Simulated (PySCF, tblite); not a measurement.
**C₅H₁₀GeN₂: geometry, infrared bands and NMR shifts**

What infrared bands and NMR shifts should C₅H₁₀GeN₂ (`C=C/C=N\[N]([GeH3])C=C`) show?

Programs: tblite 0.8.0 and PySCF 2.14.0, with density-fitted response routines of our own. Each step states its level of theory. These are calculated values for one molecule in the gas phase, unless marked as measured. Atoms count from 0, in the outputs and in this text.

### 1 The starting structure

18 atoms, charge 0, multiplicity 1; geometry from: force field or distance geometry start.

Bonds of the start (Å): C0–C1 1.33, C1–C2 1.47, C2–N3 1.28, N3–N4 1.39, N4–Ge5 1.87, N4–C6 1.43, C6–C7 1.34, C0–H8 1.10, C0–H9 1.07, C1–H10 1.08, C2–H11 1.10, Ge5–H12 1.56, Ge5–H13 1.55, Ge5–H14 1.54, C6–H15 1.08, C7–H16 1.07, C7–H17 1.08.

### 2 Relaxing the molecule with GFN2-xTB

The job: settings as JSON, then the geometry in Å.

```
{"job": {"kind": "relax", "xc": "GFN2-xTB", "basis": "xTB"}, "charge": 0, "multiplicity": 1}
C     -3.195500    -0.381700    -0.173900
C     -1.878500    -0.216200    -0.142300
C     -1.323500     0.225300     1.148200
N     -0.075900     0.438200     1.345700
N      0.797800     0.198500     0.294100
Ge     1.330000     1.658900    -0.753100
C      1.295200    -1.093900    -0.043700
C      2.550700    -1.396500     0.319500
H     -3.749600    -0.159600     0.753600
H     -3.730700    -0.705200    -1.045700
H     -1.255500    -0.420700    -1.005800
H     -2.017200     0.407500     1.985800
H      1.966500     1.176300    -2.087400
H      2.375600     2.490900     0.039600
H      0.141800     2.589300    -1.037500
H      0.699400    -1.836500    -0.547500
H      2.966300    -2.352200     0.099600
H      3.094200    -0.615900     0.839100
```

Launch:

```console
> OMP_NUM_THREADS=1 python probes_run.py task.json out
```

The driver reads the jobs from task.json and runs them one after another.

The log of the run:

```text
step      E/eV     max force
  0    -637.82305    1.977
  1    -637.93883    1.103
  2    -638.01132    0.856
  3    -638.08282    0.802
  4    -638.12644    0.441
  5    -638.15159    0.443
  6    -638.17175    0.379
  7    -638.19263    0.366
  8    -638.20878    0.346
  9    -638.22239    0.311
 10    -638.23543    0.268
 11    -638.24706    0.274
 12    -638.25841    0.295
 13    -638.26964    0.262
 14    -638.28058    0.287
 15    -638.29187    0.325
 16    -638.30443    0.307
 17    -638.31812    0.339
 18    -638.33186    0.349
 19    -638.34482    0.290
 20    -638.35674    0.345
 21    -638.36927    0.341
 22    -638.38453    0.338
 23    -638.40376    0.436
 24    -638.42631    0.394
 25    -638.44768    0.389
 26    -638.46485    0.302
 27    -638.47660    0.450
 28    -638.47806    0.668
 29    -638.50475    0.347
 30    -638.52168    0.222
 31    -638.54415    0.322
 32    -638.55729    0.270
 33    -638.56834    0.243
 34    -638.57375    0.249
 35    -638.57971    0.155
 36    -638.58617    0.126
 37    -638.59076    0.138
 38    -638.59368    0.166
 39    -638.59726    0.197
 40    -638.60109    0.167
 41    -638.60584    0.202
 42    -638.61111    0.209
 43    -638.61626    0.161
 44    -638.62088    0.169
 45    -638.62606    0.184
 46    -638.63346    0.228
 47    -638.64481    0.307
 48    -638.65878    0.356
 49    -638.67141    0.439
 50    -638.68070    0.284
 51    -638.68925    0.290
 52    -638.70003    0.323
 53    -638.71795    0.387
 54    -638.73872    0.413
 55    -638.75532    0.390
 56    -638.76665    0.348
 57    -638.77897    0.306
 58    -638.78931    0.237
 59    -638.80939    0.317
 60    -638.82008    0.289
 61    -638.82833    0.188
 62    -638.83586    0.159
 63    -638.84316    0.211
 64    -638.84977    0.252
 65    -638.85625    0.216
 66    -638.86302    0.209
 67    -638.86976    0.204
 68    -638.87547    0.216
 69    -638.88025    0.216
 70    -638.88505    0.265
 71    -638.89119    0.253
 72    -638.89834    0.186
 73    -638.90487    0.175
 74    -638.90899    0.145
 75    -638.91182    0.194
 76    -638.91525    0.129
 77    -638.92129    0.152
 78    -638.92507    0.142
 79    -638.92876    0.134
 80    -638.93116    0.105
 81    -638.93329    0.135
 82    -638.93564    0.122
 83    -638.93901    0.136
 84    -638.94371    0.165
 85    -638.94913    0.168
 86    -638.95417    0.178
 87    -638.95826    0.156
 88    -638.96185    0.158
 89    -638.96565    0.128
 90    -638.96911    0.147
 91    -638.97141    0.116
 92    -638.97430    0.109
 93    -638.97749    0.124
 94    -638.98104    0.136
 95    -638.98440    0.145
 96    -638.98735    0.137
 97    -638.99009    0.133
 98    -638.99242    0.117
 99    -638.99478    0.096
100    -638.99656    0.123
101    -639.00043    0.152
102    -639.00395    0.128
103    -639.00696    0.111
104    -639.00943    0.142
105    -639.01264    0.180
106    -639.01778    0.204
107    -639.02417    0.181
108    -639.02968    0.152
109    -639.03283    0.159
110    -639.03426    0.096
111    -639.03536    0.085
112    -639.03660    0.061
113    -639.03750    0.057
114    -639.03837    0.070
115    -639.03891    0.044
116    -639.03926    0.036
117    -639.03951    0.031
118    -639.03971    0.027
119    -639.03982    0.021
120    -639.03990    0.021
121    -639.03997    0.023
122    -639.04006    0.021
123    -639.04016    0.018
124    -639.04024    0.015
125    -639.04029    0.013
126    -639.04032    0.015
127    -639.04036    0.015
128    -639.04041    0.016
129    -639.04047    0.019
130    -639.04054    0.018
131    -639.04062    0.018
132    -639.04070    0.017
133    -639.04077    0.017
134    -639.04082    0.016
135    -639.04087    0.015
136    -639.04093    0.018
137    -639.04100    0.019
138    -639.04107    0.019
139    -639.04113    0.017
140    -639.04118    0.013
141    -639.04121    0.010
142    -639.04123    0.009
```

Step by step: (not every step is listed)

```tsv
step	energy from step 0 (eV)	largest force (eV/Å)
0	0.0000	1.9770
1	-0.1158	1.1030
2	-0.1883	0.8563
3	-0.2598	0.8020
4	-0.3034	0.4410
5	-0.3285	0.4425
6	-0.3487	0.3793
7	-0.3696	0.3655
8	-0.3857	0.3457
20	-0.5337	0.3452
32	-0.7342	0.2696
44	-0.7978	0.1685
56	-0.9436	0.3475
68	-1.0524	0.2163
80	-1.1081	0.1049
92	-1.1513	0.1089
104	-1.1864	0.1420
116	-1.2162	0.0362
128	-1.2174	0.0162
137	-1.2180	0.0191
138	-1.2180	0.0191
139	-1.2181	0.0168
140	-1.2181	0.0134
141	-1.2182	0.0102
142	-1.2182	0.0095
```

Distances of close pairs at the start and the end, largest changes first:

```tsv
bond	before (Å)	after (Å)	change (Å)
Ge5–H13	1.554	1.497	-0.057
Ge5–H12	1.555	1.502	-0.053
Ge5–H14	1.536	1.484	-0.052
N4–C6	1.425	1.380	-0.046
N3–N4	1.388	1.348	-0.040
N4–Ge5	1.874	1.848	-0.026
C1–C2	1.473	1.447	-0.025
C0–H8	1.103	1.078	-0.025
```

The next job starts from the end point, and lists it.

### 3 Infrared spectrum with GFN2-xTB

The job: settings as JSON, then the geometry in Å.

```
{"job": {"kind": "ir", "xc": "GFN2-xTB", "basis": "xTB"}, "charge": 0, "multiplicity": 1}
C     -3.173957    -1.181607     0.107111
C     -1.963736    -0.677367    -0.124828
C     -1.574536     0.646549     0.311316
N     -0.432223     1.221066     0.371833
N      0.757040     0.624699     0.153766
Ge     2.042666     1.913441    -0.164575
C      0.990123    -0.731982     0.245775
C      2.053393    -1.323825    -0.285540
H     -3.900580    -0.647290     0.697245
H     -3.471482    -2.146339    -0.266540
H     -1.252249    -1.236769    -0.719011
H     -2.388413     1.305586     0.595619
H      2.300671     2.000362    -1.641668
H      3.300162     1.499837     0.533822
H      1.427019     3.161236     0.350688
H      0.277694    -1.278173     0.853209
H      2.250813    -2.367647    -0.126784
H      2.748837    -0.775460    -0.903094
```

The log of the run:

```text
mode    cm-1     km/mol
  1      53.2      0.90
  2      80.2      0.03
  3      95.8      0.72
  4     129.0      3.48
  5     171.4      4.24
  6     180.9      1.29
  7     227.9      9.25
  8     323.4      4.61
  9     337.8      4.99
 10     414.7      6.95
 11     459.8     20.66
 12     536.4     30.75
 13     544.2     95.70
 14     584.1     62.39
 15     644.6     13.30
 16     656.9      2.23
 17     733.1    303.08
 18     774.8      1.47
 19     795.6    121.84
 20     810.2     76.52
 21     839.9    101.69
 22     842.9     45.90
 23     882.2      8.74
 24     917.5     17.69
 25     944.3     21.74
 26     981.0     35.02
 27    1038.5      3.29
 28    1102.7    132.60
 29    1154.3     46.04
 30    1226.6     66.65
 31    1270.8     23.90
 32    1279.5      1.21
 33    1337.4     79.62
 34    1389.5     17.26
 35    1409.8      8.96
 36    1618.2     86.38
 37    1646.5      0.39
 38    1667.3    152.14
 39    1961.3    171.97
 40    2027.3    442.62
 41    2135.7    291.92
 42    3022.0     21.72
 43    3033.1     30.47
 44    3057.2     34.09
 45    3068.2     41.41
 46    3098.8     18.94
 47    3127.9     42.59
 48    3145.9     29.98
```

The strongest bands and the atoms that carry them (share of the mass-weighted mode):

```tsv
cm⁻¹	km/mol	atoms
733	303.1	H14 40 %, H13 35 %, H12 15 %
796	121.8	H14 33 %, H13 24 %, H12 18 %, H16 13 %
840	101.7	H12 31 %, H11 24 %, H13 19 %
1103	132.6	N4 37 %, C2 14 %
1667	152.1	C6 48 %, C7 37 %
1961	172.0	H12 70 %, H13 24 %
2027	442.6	H13 69 %, H12 27 %
2136	291.9	H14 91 %
```

### 4 NMR shieldings: PBE0/pcSseg-1

The job, as its differences from that of step 3:

```diff
@@ -1,2 +1,2 @@
-{"job": {"kind": "ir", "xc": "GFN2-xTB", "basis": "xTB"}, "charge": 0, "multiplicity": 1}
+{"job": {"kind": "nmr", "xc": "PBE0", "basis": "pcSseg-1"}, "charge": 0, "multiplicity": 1}
 C     -3.173957    -1.181607     0.107111
```

Method: GIAO PBE0/pcSseg-1 NMR shielding, non-relativistic, gas phase.

The log of the run:

```text
coarse grid: 68280 points
cycle   1  E = -2381.9892230591  dE =  4.694e-01  |g| = 9.247e-01  |ddm| = 4.043e+00
cycle   2  E = -2381.9568120808  dE =  3.241e-02  |g| = 9.490e-01  |ddm| = 1.049e+00
cycle   3  E = -2382.0577039916  dE = -1.009e-01  |g| = 2.209e-01  |ddm| = 7.263e-01
cycle   4  E = -2382.0681119988  dE = -1.041e-02  |g| = 9.988e-02  |ddm| = 2.933e-01
cycle   5  E = -2382.0701612886  dE = -2.049e-03  |g| = 1.575e-02  |ddm| = 8.096e-02
cycle   6  E = -2382.0702143505  dE = -5.306e-05  |g| = 6.755e-03  |ddm| = 1.826e-02
cycle   7  E = -2382.0702248978  dE = -1.055e-05  |g| = 1.647e-03  |ddm| = 7.255e-03
cycle   8  E = -2382.0702254450  dE = -5.472e-07  |g| = 5.647e-04  |ddm| = 1.697e-03
final grid: 144784 points
cycle   9  E = -2382.0702473951  dE =  3.798e-08  |g| = 8.604e-04  |ddm| = 1.950e-03
cycle  10  E = -2382.0702471284  dE =  2.666e-07  |g| = 1.377e-03  |ddm| = 1.618e-03
cycle  11  E = -2382.0702475634  dE = -4.350e-07  |g| = 9.027e-05  |ddm| = 1.023e-03
cycle  12  E = -2382.0702475655  dE = -2.030e-09  |g| = 2.089e-05  |ddm| = 1.005e-04
cycle  13  E = -2382.0702475656  dE = -1.014e-10  |g| = 5.009e-06  |ddm| = 2.190e-05
converged SCF energy = -2382.0702475656

GIAO shielding tensors (ppm)
atom      isotropic    diamagn.    paramagn.     s11        s22        s33       span
  0 C       61.996     252.604    -190.608    -48.111     67.678    166.421    214.532
  1 C       49.584     259.473    -209.889    -64.430     47.119    166.062    230.491
  2 C       42.906     250.330    -207.424    -52.952     67.518    114.151    167.104
  3 N     -119.770     323.807    -443.577   -402.791   -128.447    171.929    574.720
  4 N       92.152     331.279    -239.127     14.414    116.675    145.367    130.952
  5 Ge    1451.157    2756.268   -1305.111   1311.473   1401.871   1640.125    328.652
  6 C       38.434     254.127    -215.693    -63.723     48.167    130.857    194.580
  7 C       93.793     257.535    -163.742      8.137    107.912    165.329    157.192
  8 H       26.238      30.346      -4.109     22.985     25.817     29.911      6.927
  9 H       26.122      29.367      -3.245     23.415     25.469     29.481      6.066
 10 H       24.546      34.437      -9.891     20.492     22.227     30.919     10.427
 11 H       24.620      31.774      -7.154     21.673     24.439     27.748      6.074
 12 H       26.799      29.428      -2.629     20.435     22.335     37.627     17.191
 13 H       26.891      29.030      -2.139     20.692     22.735     37.246     16.554
 14 H       26.844      29.064      -2.219     19.955     22.786     37.792     17.837
 15 H       24.546      33.707      -9.161     21.910     23.951     27.776      5.867
 16 H       27.328      30.777      -3.449     25.007     26.265     30.713      5.706
 17 H       27.444      33.036      -5.592     24.400     25.911     32.020      7.620
```

It took 2.6 min on 1 thread, shared host.

Shifts follow as δ = σ(reference) − σ, with reference shieldings (ppm) from runs at the same level and on the same kind of geometry: ¹H TMS 31.72, ¹³C TMS 186.9, ¹⁵N NH3 267.7, ⁷³Ge GeMe4 1331. The references are single molecules in the gas phase, so shifts against H2O, NH3, PH3, H3PO4 or CFCl3 are not on the usual liquid scales and can be off by tens of ppm. Atoms listed in one row are averaged.

```tsv
atoms	environment	σ (ppm)	δ (ppm)
C6	alkene carbon bearing nitrogen	38.4	148.5
C2	C=N carbon	42.9	144.0
C1	alkene CH	49.6	137.3
C0	terminal =CH2 carbon	62.0	124.9
C7	β carbon of an enol-ether or enamine type C=C	93.8	93.1
H15	hydrogen on an alkene carbon bearing nitrogen	24.55	7.17
H10	hydrogen on an alkene CH	24.55	7.17
H11	hydrogen on a C=N carbon	24.62	7.10
H9	hydrogen on a terminal =CH2 carbon	26.12	5.60
H8	hydrogen on a terminal =CH2 carbon	26.24	5.48
H12, H13, H14	hydrogen on a germanium bonded to N	26.84	4.87
H16	hydrogen on a β carbon of an enol-ether or enamine type C=C	27.33	4.39
H17	hydrogen on a β carbon of an enol-ether or enamine type C=C	27.44	4.27
N3	imine nitrogen	-119.8	387.5
N4	enamine nitrogen	92.2	175.6
Ge5	germanium bonded to N, 3 H	1451	-120
```

The run also stored atomic charges by several schemes (e):

```tsv
atoms	Mulliken	IAO	Hirshfeld	ESP fit
C0	-0.13	-0.31	-0.09	-0.45
C1	-0.27	-0.17	-0.05	-0.25
C2	0.09	-0.06	-0.01	0.32
N3	-0.21	-0.19	-0.11	-0.63
N4	-0.69	-0.28	-0.08	0.34
Ge5	0.50	0.64	0.36	0.36
C6	0.10	-0.05	-0.01	-0.26
C7	-0.26	-0.40	-0.14	-0.57
```

Mayer bond orders: C0–C1 1.90, C1–C2 1.07, C2–N3 1.79, N3–N4 1.06, N4–Ge5 0.68, N4–C6 0.97, C6–C7 1.87.

The fields below are evaluated on a grid from the run's orbitals.

Frontier orbitals at PBE0/pcSseg-1, with the share of their density that lies nearest to each atom:

```tsv
orbital	energy (eV)	lies on
HOMO	-5.80	N4 28 %; C7 18 %; C2 14 %
LUMO	-1.10	N3 22 %; C0 21 %; C1, C2 about 13 % each
```

ELF in a plane through or near 10 of the atoms.

Ten even steps from '0' (0.00) to '9' (1.00):
```
0000000000000000000000000000
0000000000000000000000000000
0000000000000000000000000000
0000000499600000000000000000
0000004999900000056200000000
0000004999902840299900000000
0000002457707982599900000000
0000023164115527287207981000
0000487274376867165159995000
0001699722732612684748971000
0000387510178600343912620000
0000000012351450375568971000
0000000488487651031148982000
0000000587125210000003520000
0000000025997100000000000000
0000000017999300000000000000
0000000005998100000000000000
0000000000000000000000000000
0000000000000000000000000000
0000000000000000000000000000
```
The map spans 13.1 Å across and 11.1 Å up, centred on the molecule. Atoms in the plane (x, y in Å): C0 (3.4, -0.1), C2 (1.3, 1.1), N3 (0.0, 1.3), N4 (-0.9, 0.4), Ge5 (-2.6, 1.2), C7 (-1.5, -1.9), H8 (3.9, 0.7), H11 (1.9, 2.0), H14 (-2.3, 2.6), H16 (-1.4, -2.9).

On the surface of density 0.002 e/bohr³ the electrostatic potential runs from -1.31 V near N3 to 1.19 V near H13.

### 5 Summary of results

```
                                                              quantity                                               value
                             strongest single infrared mode (GFN2-xTB)                               2027 cm⁻¹, 443 km/mol
                                          zero-point energy (GFN2-xTB)                                       82.6 kcal/mol
                                ¹³C shifts against TMS (PBE0/pcSseg-1)                148.5, 144.0, 137.3, 124.9, 93.1 ppm
¹H shifts against TMS (PBE0/pcSseg-1, means over atoms taken as alike)  7.17, 7.17, 7.10, 5.60, 5.48, 4.87, 4.39, 4.27 ppm
                                ¹⁵N shifts against NH3 (PBE0/pcSseg-1)                                    387.5, 175.6 ppm
                             ⁷³Ge shifts against GeMe4 (PBE0/pcSseg-1)                                            -120 ppm
                                 surface potential, least and greatest                                  -1.31 V and 1.19 V
```

In words: Relaxing lowered the energy by 1.218 eV in 142 steps; the close pair that moved most is Ge5–H13, from 1.554 to 1.497 Å. No mode is imaginary among the 48: a minimum at this level. The strongest single mode, at 2027 cm⁻¹, moves mainly H13. GFN2-xTB is a fitted tight-binding method: band positions and strengths are rough. Its intensities can rank the bands wrongly. At PBE0/pcSseg-1: The widest tensor belongs to N3: span 575 ppm, with a paramagnetic part of -444 ppm. At PBE0/pcSseg-1, counted by nearest atom on the grid, the HOMO lies on N4 28 %; C7 18 %, the LUMO on N3 22 %; C0 21 %. Spin-orbit coupling is left out, which matters for shieldings and couplings at and beside the heavy atoms.
